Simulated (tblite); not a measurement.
# C4H13AlB2: the cost of one run

Programs: tblite 0.8.0 and PySCF 2.14.0, with density-fitted response routines of our own. Each step states its level of theory. These are calculated values for one molecule in the gas phase, unless marked as measured. Atoms count from 0, in the outputs and in this text.

### Step 1. The starting structure

20 atoms, charge 0, multiplicity 1; geometry from: force field or distance geometry start.

Bonds of the start (Å): C0–C1 1.54, C1–C2 1.52, C1–B3 1.61, B3–B4 1.67, B4–C5 1.59, C5–Al6 2.00, C0–H7 1.12, C0–H8 1.11, C0–H9 1.12, C1–H10 1.11, C2–H11 1.12, C2–H12 1.10, C2–H13 1.12, B3–H14 1.17, B4–H15 1.19, C5–H16 1.12, C5–H17 1.11, Al6–H18 1.59, Al6–H19 1.60.

### Step 2. Geometry optimisation with GFN2-xTB

Job settings and geometry (Å):

```
{"job": {"kind": "relax", "xc": "GFN2-xTB", "basis": "xTB"}, "charge": 0, "multiplicity": 1}
C     -1.689600    -0.747700     1.267100
C     -1.628000     0.130000    -0.001200
C     -2.513400    -0.448700    -1.089300
B     -0.110100     0.255600    -0.516900
B      1.035200     1.063500     0.389600
C      2.522200     1.223600    -0.149800
Al     3.510600    -0.506100    -0.022000
H     -1.084400    -0.295900     2.089800
H     -1.322900    -1.775900     1.062400
H     -2.752900    -0.811300     1.627900
H     -1.987800     1.144700     0.257500
H     -3.579100    -0.491200    -0.738500
H     -2.205600    -1.469600    -1.366100
H     -2.486400     0.204400    -1.996300
H      0.195400    -0.183900    -1.559500
H      0.718400     1.579100     1.411100
H      3.059300     1.971700     0.484800
H      2.518000     1.573400    -1.198700
H      5.037100    -0.592500    -0.468000
H      2.758800    -1.812500     0.513200
```

Command:

```bash
OMP_NUM_THREADS=1 python probes_run.py task.json out
```

The driver reads the jobs from task.json and runs them one after another.

**Question.** How long does this first job take on 1 thread of Arm Neoverse N1, shared host, and how much memory does it need?

About 2.5 s, with a peak of 0.18 GiB.
